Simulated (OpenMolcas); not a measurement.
# C: a chain of runs

We compute a series of 9 runs (ROHF/cc-pVDZ, CASSCF(4,4)/cc-pVDZ, CASPT2(4,4)/cc-pVDZ, CASPT2[IPEA 0](4,4)/cc-pVDZ, SC-NEVPT2(4,4)/cc-pVDZ, PC-NEVPT2(4,4)/cc-pVDZ, MC-PDFT[tPBE](4,4)/cc-pVDZ, MC-PDFT[ftPBE](4,4)/cc-pVDZ, and more) of C. 

The results are computed with OpenMolcas 26.06.

88 further runs of the same task are left out: 88 set aside as unsound or not needed.

### 1 A single-point energy at ROHF/cc-pVDZ (run 1)

Contents of step1.inp:

```
&GATEWAY
  BASLIB
  $CurrDir
  COORD
  1
  angstrom
  C        0.000000       0.000000       0.000000
  BASIS
  cc-pVDZ
  GROUP
  NoSym

&SEWARD

&SCF
  UHF
  SPIN
  3
  PRORBITALS
  1

&RASSCF
  FILEORB
  $Project.UnaOrb
  SPIN
  3
  NACTEL
  2 0 0
  INACTIVE
  2
  RAS2
  2
  OUTORBITALS
  Canonical
  ORBLISTING
  NoCore
```

The basis set cc-pVDZ is read from a file made from the Basis Set Exchange's data (not shown).

Started as:

```sh
export MOLCAS_MEM=1860
pymolcas step1.inp > step1.log
```

The program printed:

```text
--- Start Module: gateway ---
[...]
--- Stop Module: gateway /rc=_RC_ALL_IS_WELL_ ---
[...]
      Basis functions           14
[...]
--- Start Module: scf ---
[...]
       Convergence after  19 Iterations
[...]
::    Total SCF energy                                -37.6865444373
[...]
      Total spin, S                                     1.0021033838
[...]
--- Stop Module: scf /rc=_RC_ALL_IS_WELL_ ---
--- Start Module: rasscf ---
[...]
      Number of active orbitals                  2
[...]
      Spin quantum number                      1.0
[...]
      Active orbitals                            2
[...]
      Number of CSFs                             1
[...]
      Number of root(s) required                 1
[...]
      Convergence after  7 iterations
[...]
      printout of CI-coefficients larger than  0.05 for root  1
      energy=     -37.682418
      conf/sym  11     Coeff  Weight
             1  uu   1.00000 1.00000
      Natural orbitals and occupation numbers for root  1
      sym 1:   1.000000   1.000000
      ************************************************************************************************************************
      *                                                    Final results                                                     *
[...]
::    RASSCF root number  1 Total energy:    -37.68241788
[...]
      Total electronic charge=    6.000000
      Total            charge=   -0.000000
[...]
      Dipole Moment (debye):
      Origin of the operator (angstrom)=    0.0000    0.0000    0.0000
                   X= -1.4917E-16               Y=  1.3042E-17               Z= -1.1642E-16           Total=  1.8967E-16
      Quadrupole Moment (debye*angstrom):
[...]
--- Stop Module: rasscf /rc=_RC_ALL_IS_WELL_ ---
[...]
```

It took 3.3 s on 1 thread of Intel Xeon Platinum 8259CL at 2.50GHz (Skylake/Cascade Lake), shared host; peak memory 0.37 GiB.

### 2 The C atom: a single-point energy at CASSCF(4,4)/cc-pVDZ (run 2)

Contents of step2.input:

```
* C CASSCF
>>> EXPORT MOLCAS_PRINT=2
&GATEWAY
BasLib=$CurrDir
Coord
1
angstrom
C        0.000000       0.000000       0.000000
Basis=cc-pVDZ
Group=NoSym
&SEWARD
&RASSCF
FileOrb=$CurrDir/step1.RasOrb
Spin=3
Nactel=4 0 0
Inactive=1
Ras2=4
OrbListing=NoCore
OrbAppear=Compact
```

The basis set cc-pVDZ is read from a file made from the Basis Set Exchange's data (not shown).

Run the same way, it converges to -37.70109 Eh (log not shown).

Runs 3 to 7 aren't shown in full; the table further down has their settings and results.

### 3 The C atom: the energy at MC-PDFT[ftPBE](4,4)/cc-pVDZ (run 8)

Contents of step8.input:

```
&GATEWAY
  BasLib=$CurrDir
  Coord
  1
  angstrom
  C        0.000000       0.000000       0.000000
  Basis=cc-pVDZ
  Group=NoSym

&SEWARD

&RASSCF
  FileOrb=$CurrDir/step2.RasOrb
  Spin=3
  Nactel=4 0 0
  Inactive=1
  Ras2=4
  OrbListing=NoCore
  OrbAppear=Compact

&MCPDFT
  KSDFT=FT:PBE
```

The basis set cc-pVDZ is read from a file made from the Basis Set Exchange's data (not shown).

Started as:

```sh
export MOLCAS_MEM=1860
pymolcas step8.input > step8.log
```

The program printed:

```text
--- Start Module: gateway ---
[...]
--- Stop Module: gateway /rc=_RC_ALL_IS_WELL_ ---
[...]
      Basis functions           14
[...]
--- Start Module: rasscf ---
[...]
      Number of active orbitals                  4
[...]
      Spin quantum number                      1.0
[...]
      Active orbitals                            4
[...]
      Number of CSFs                            15
[...]
      Number of root(s) required                 1
[...]
      Convergence after  4 iterations
[...]
      printout of CI-coefficients larger than  0.05 for root  1
      energy=     -37.701087
      conf/sym  1111     Coeff  Weight
             1  2uu0  -0.98864 0.97741
            15  0uu2   0.15031 0.02259
      Natural orbitals and occupation numbers for root  1
      sym 1:   1.954816   1.000000   1.000000   0.045184
      ************************************************************************************************************************
      *                                                    Final results                                                     *
[...]
::    RASSCF root number  1 Total energy:    -37.70108663
[...]
      Total electronic charge=    6.000000
      Total            charge=   -0.000000
[...]
      Dipole Moment (debye):
      Origin of the operator (angstrom)=    0.0000    0.0000    0.0000
                   X= -1.4852E-16               Y=  1.6231E-17               Z= -1.1534E-16           Total=  1.8875E-16
      Quadrupole Moment (debye*angstrom):
[...]
--- Stop Module: rasscf /rc=_RC_ALL_IS_WELL_ ---
--- Start Module: mcpdft ---
[...]
::    MCPDFT root number  1 Total energy:    -37.79976926
--- Stop Module: mcpdft /rc=_RC_ALL_IS_WELL_ ---
[...]
```

Wall time 2.4 s (1 thread of Intel Xeon Platinum 8259CL at 2.50GHz (Skylake/Cascade Lake), shared host); peak memory 0.37 GiB.

### 4 The C atom: a single-point energy at MRCI(4,4)/cc-pVDZ (run 9)

Contents of step9.inp:

```
&GATEWAY
 BasLib = $CurrDir
 Coord
 1
 angstrom
 C        0.000000       0.000000       0.000000
 Basis = cc-pVDZ
 Group = NoSym

&SEWARD

&RASSCF
 FileOrb = $CurrDir/step2.RasOrb
 Spin = 3
 Nactel = 4 0 0
 Inactive = 1
 Ras2 = 4
 OrbListing = NoCore
 OrbAppear = Compact

&MOTRA
 LumOrb
 Frozen = 1

&GUGA
 Electrons = 4
 Spin = 3
 Inactive = 0
 Active = 4
 CIAll = 1

&MRCI
 SDCI
```

The basis set cc-pVDZ is read from a file made from the Basis Set Exchange's data (not shown).

Run the same way, it converges to -37.76033 Eh (log not shown).

### 5 The series

```
run                        level   active rule  inactive  energy (Eh)  dipole moment (D) of the reference  wall time
  1                 ROHF/cc-pVDZ             –         –   -37.682418                                0.00      3.3 s
  2          CASSCF(4,4)/cc-pVDZ  full valence         1   -37.701087                                0.00      2.2 s
  3          CASPT2(4,4)/cc-pVDZ  full valence         1   -37.747404                                0.00      2.2 s
  4  CASPT2[IPEA 0](4,4)/cc-pVDZ  full valence         1   -37.752602                                0.00      2.4 s
  5       SC-NEVPT2(4,4)/cc-pVDZ  full valence         1   -37.746556                                0.00      2.5 s
  6       PC-NEVPT2(4,4)/cc-pVDZ  full valence         1   -37.746648                                0.00      2.2 s
  7   MC-PDFT[tPBE](4,4)/cc-pVDZ  full valence         1   -37.788349                                0.00      2.5 s
  8  MC-PDFT[ftPBE](4,4)/cc-pVDZ  full valence         1   -37.799769                                0.00      2.4 s
  9            MRCI(4,4)/cc-pVDZ  full valence         1   -37.760327                                0.00      2.6 s
```

### 6 What came out

```
                                     quantity         value
                  C atom, run 9: total energy  -37.76033 Eh
C atom, run 9: dipole moment (CASSCF density)        0.00 D
```

**Reading.** Below the ROHF energy at the same shape and in the same basis (cc-pVDZ): CASSCF(4,4) -18.7 mEh; CASPT2(4,4) -65.0 mEh; CASPT2[IPEA 0](4,4) -70.2 mEh; SC-NEVPT2(4,4) -64.1 mEh; PC-NEVPT2(4,4) -64.2 mEh; MRCI(4,4) -77.9 mEh. Active-space methods hold only the correlation inside their space unless a perturbation or CI step follows. All runs together took 22 s, the longest 3.3 s.
